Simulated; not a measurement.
# The pair Br···C₂H₄, charge −1: a pair, distance and angle

Aim: map the energy of the pair Br···C₂H₄, charge −1 over two coordinates, and find its wells, ridges and stiffness.

Computed with an electronic-structure code. Level: RHF/def2-TZVPD.

## 1. Where the work starts

7 atoms, charge -1, spin multiplicity 1.

Atoms are counted from 1 here; the program's logs count them from 0.

Bond lengths: C2–C3 1.343 Å, C2–H4 1.102 Å, C2–H5 1.103 Å, C3–H6 1.103 Å, C3–H7 1.110 Å. Angles: C3–C2–H4 120.8°, C3–C2–H5 122.3°, H4–C2–H5 116.9°, C2–C3–H6 120.2°, C2–C3–H7 122.9°, H6–C3–H7 116.9°.

Geometry (Å):

```xyz
7
charge -1, multiplicity 1
Br    0.2033   -0.3475   -3.5523
C     0.4264    0.0125    1.0798
C    -0.4917    0.1007    0.1037
H     1.4803   -0.2068    0.8453
H     0.1720    0.1551    2.1431
H    -1.5438    0.3237    0.3503
H    -0.2465   -0.0376   -0.9700
```

This geometry comes from a loose relaxation at PBE in a small basis, which is not shown.

## 5. Setting up the map

The axes are (1) distance H7···Br1: 13 values from 2.577 to 3.977 Å; (2) turn of Br1 about H7: 13 values from −120 to 120 °.

Nothing else is relaxed (both partners rigid). Energies count from the ion and the molecule far apart, frozen as in the relaxed pair, each in its own basis (no counterpoise correction). Points are written as (first, second).

(The set-up runs are not shown.)

## 6. Point (2.878 Å, −40°)

input.yaml

```yaml
crystal:
  periodic: [false, false, false]
  atoms:
    - { symbol: Br, position_ang: [-1.782499, 0.055864, -3.238567] }
    - { symbol: C, position_ang: [0.410562, 0.022645, 1.153566] }
    - { symbol: C, position_ang: [-0.43799, 0.096039, 0.149904] }
    - { symbol: H, position_ang: [1.452542, -0.18909, 0.99041] }
    - { symbol: H, position_ang: [0.100295, 0.170246, 2.174205] }
    - { symbol: H, position_ang: [-1.479066, 0.30851, 0.324454] }
    - { symbol: H, position_ang: [-0.143882, -0.048959, -0.87492] }
total_charge: -1
basis:
  gaussian: { orbitals: def2-TZVPD }
hamiltonian:
  xc: hf
output:
  forces: true
```

On the command line:

```bash
dft run input.yaml --threads 1 --pin off --max-ram 2560MiB --backend cpu --events-out ev --progress --plain --runs-dir out
```

Further runs follow: all other points of the grid.

**Question.** What will these runs give? Wanted: lowest point; largest force on an atom.

As calculated:

| quantity | value |
| --- | --- |
| lowest point | (3.108 Å, 0°), −2.7 kcal/mol |
| highest computed point (blank points may lie higher) | (2.691 Å, −120°), 286 kcal/mol above the lowest |
| largest force on an atom (eV/Å) | 0.0 at (3.108 Å, 0°) to 40.5 at (2.691 Å, −120°); 0.0 at the lowest point |
| time for the whole task | 10 min on 1 thread, shared host |

The lowest computed point is at (3.108 Å, 0°), −2.7 kcal/mol from the ion and the molecule far apart, frozen as in the relaxed pair, each in its own basis (no counterpoise correction). The grid is coarse, so the true minimum lies between grid points and may sit elsewhere than the lowest one. The highest computed point, (2.691 Å, −120°), lies 286 kcal/mol above the lowest. Round the minimum the two coordinates are nearly uncoupled. Without a counterpoise correction the wells come out somewhat too deep.

Hardware for the timed run behind this: one thread of Arm Neoverse V2. The machine was shared, and the program was a development build.
